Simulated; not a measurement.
Below is the output of a Python script on the program, Python API that makes a geometry optimisation of CH5AlFNSe, SMILES N[CH]([SeH])[AlH][F]. Write a script that gives it. Level of theory: B3LYP, def2-SVP basis, multiplicity 1, D4 dispersion.

```json
{"atom": "N", "x (Å)": "-1.0285", "y (Å)": "-0.3754", "z (Å)": "0.7850"}
{"atom": "C", "x (Å)": "0.2437", "y (Å)": "-0.1113", "z (Å)": "0.2027"}
{"atom": "Se", "x (Å)": "0.9354", "y (Å)": "-1.7843", "z (Å)": "-0.4899"}
{"atom": "Al", "x (Å)": "0.2093", "y (Å)": "1.1947", "z (Å)": "-1.3209"}
{"atom": "F", "x (Å)": "-1.4529", "y (Å)": "1.8805", "z (Å)": "-1.8033"}
{"atom": "H", "x (Å)": "-0.9788", "y (Å)": "-0.9935", "z (Å)": "1.5610"}
{"atom": "H", "x (Å)": "-1.3738", "y (Å)": "0.5687", "z (Å)": "1.2071"}
{"atom": "H", "x (Å)": "0.9738", "y (Å)": "0.3181", "z (Å)": "0.9687"}
{"atom": "H", "x (Å)": "1.0969", "y (Å)": "-2.3348", "z (Å)": "0.9893"}
{"atom": "H", "x (Å)": "1.4580", "y (Å)": "1.5862", "z (Å)": "-2.0967"}
```

```console
$ python ch5alfnse.py
step   1  E = -77260.184046 eV  largest force component 3.7350 eV/A
step   2  E = -77260.832785 eV  largest force component 2.0271 eV/A
step   3  E = -77260.979323 eV  largest force component 0.3730 eV/A
step   4  E = -77260.998925 eV  largest force component 0.1769 eV/A
step   5  E = -77261.005585 eV  largest force component 0.3098 eV/A
step   6  E = -77261.018443 eV  largest force component 0.2376 eV/A
step   7  E = -77261.024691 eV  largest force component 0.5129 eV/A
step   8  E = -77261.052731 eV  largest force component 0.4061 eV/A
step   9  E = -77261.084950 eV  largest force component 0.4445 eV/A
step  10  E = -77261.134509 eV  largest force component 0.6046 eV/A
step  11  E = -77261.209130 eV  largest force component 0.5733 eV/A
step  12  E = -77261.316368 eV  largest force component 0.4155 eV/A
step  13  E = -77261.467247 eV  largest force component 0.5614 eV/A
step  14  E = -77261.654601 eV  largest force component 0.6275 eV/A
step  15  E = -77261.918465 eV  largest force component 1.2173 eV/A
step  16  E = -77262.021946 eV  largest force component 2.5929 eV/A
step  17  E = -77262.127805 eV  largest force component 0.8762 eV/A
step  18  E = -77262.112249 eV  largest force component 1.4994 eV/A
step  19  E = -77262.197393 eV  largest force component 0.2252 eV/A
step  20  E = -77262.217152 eV  largest force component 0.1274 eV/A
step  21  E = -77262.243069 eV  largest force component 0.1750 eV/A
step  22  E = -77262.261694 eV  largest force component 0.4137 eV/A
step  23  E = -77262.270167 eV  largest force component 0.2044 eV/A
step  24  E = -77262.273858 eV  largest force component 0.1110 eV/A
step  25  E = -77262.273376 eV  largest force component 0.0827 eV/A
step  26  E = -77262.275723 eV  largest force component 0.0333 eV/A
step  27  E = -77262.275879 eV  largest force component 0.0570 eV/A
step  28  E = -77262.276013 eV  largest force component 0.0616 eV/A
step  29  E = -77262.276356 eV  largest force component 0.0288 eV/A
step  30  E = -77262.276426 eV  largest force component 0.0150 eV/A
reference energy    -77261.910463 eV
total energy        -77262.276693 eV
occupied orbitals outside the frozen core (up, down): [37, 37]  frozen: 0  virtual: [80, 80]
pair        before    after (A)
N0-C1        1.4238   1.2989
N0-H5        0.9933   1.0206
N0-H6        1.0903   1.0296
C1-Se2       1.9383   3.2977
C1-Al3       2.0070   2.0549
C1-H7        1.1420   1.1011
Se2-Al3      3.1768   2.3934
Se2-H8       1.5866   1.4773
Al3-F4       1.8617   1.7211
Al3-H9       1.5213   1.5817
  atom  mulliken  lowdin
0    N    -0.012   0.328
1    C    -0.103   0.028
2   Se    -0.346   0.001
3   Al     0.693  -0.178
4    F    -0.439  -0.094
5    H     0.147   0.035
6    H     0.178   0.027
7    H     0.058   0.005
8    H     0.031  -0.007
9    H    -0.207  -0.144
dipole (e A): [-0.3724  0.1757  1.2765]
```

One script that gives this output:

`ch5alfnse.py`:
```python
"""Minimum-energy structure of CH5AlFNSe."""

import itertools

import dft as az
from ase import Atoms
from ase.data import atomic_numbers, covalent_radii
import numpy as np
import pandas as pd


def main() -> None:
    atoms = Atoms(["N", "C", "Se", "Al", "F", "H", "H", "H", "H", "H"], positions=[
        [-1.0285, -0.3754, 0.785],
        [0.2437, -0.1113, 0.2027],
        [0.9354, -1.7843, -0.4899],
        [0.2093, 1.1947, -1.3209],
        [-1.4529, 1.8805, -1.8033],
        [-0.9788, -0.9935, 1.561],
        [-1.3738, 0.5687, 1.2071],
        [0.9738, 0.3181, 0.9687],
        [1.0969, -2.3348, 0.9893],
        [1.458, 1.5862, -2.0967],
    ])
    molecule = az.Crystal.molecule_from_ase(atoms)

    job = molecule.calculation().basis(gaussian="def2-SVP").functional("b3lyp", dispersion="d4")
    symbols = [site.symbol for site in molecule.cartesian_sites]
    start = np.array([site.position_ang for site in molecule.cartesian_sites], dtype=float)
    def progress(event):
        if event["event"] == "relax_step":
            row = event["data"]
            print(f"step {row['step']:3d}  E = {row['lagrangian_ev']:.6f} eV  largest force component {row['allowed_force_max_ev_ang']:.4f} eV/A")


    r = job.relax(force_tolerance=0.02, max_steps=100).session().plan().execute(on_event=progress).report
    end = np.array(r["positions_ang"])

    print("reference energy %16.6f eV" % r["reference_energy_ev"])
    print("total energy     %16.6f eV" % r["free_energy_ev"])
    print("occupied orbitals outside the frozen core (up, down):", r["n_occupied"], " frozen:", r["n_frozen"], " virtual:", r["n_virtual"])

    # pairs closer than 1.2 times the sum of covalent radii, before or after
    radius = [covalent_radii[atomic_numbers[s]] for s in symbols]
    span = lambda where, i, j: np.linalg.norm(where[i] - where[j])
    bonded = [(i, j) for i, j in itertools.combinations(range(len(symbols)), 2) if min(span(start, i, j), span(end, i, j)) < 1.2 * (radius[i] + radius[j])]
    print("pair        before    after (A)")
    for i, j in bonded:
        print(f"{symbols[i]}{i}-{symbols[j]}{j}".ljust(10), f"{span(start, i, j):8.4f} {span(end, i, j):8.4f}")

    charges = r["charge_distribution"]
    table = pd.DataFrame({"atom": symbols, "mulliken": charges["mulliken_charges_e"], "lowdin": charges["lowdin_charges_e"]})
    print(table.round(3).to_string())
    print("dipole (e A):", np.round(charges["dipole_moment_e_ang"], 4) + 0.0)


if __name__ == "__main__":
    main()
```

Reading the output:
- Total energies depend on the basis set; only differences at equal settings carry meaning.
- The end point is the stationary point reached from this start; no frequency run checks that it is a minimum, and the basis set is modest.
- The Löwdin charges here are taken after orthogonalising the functions within each atom; they differ from plain Löwdin charges, and their signs can be unphysical.
- Total less reference energy is the dispersion correction.
- b3lyp holds the VWN-RPA fit, as in Gaussian; the form of ORCA and Turbomole is b3lyp5.
- The bonding changed during the relaxation, so the end is another isomer than the start names.
- It ran for 4 min on 1 thread of Arm Neoverse V1, with other jobs on the host, peak memory 0.41 GiB.
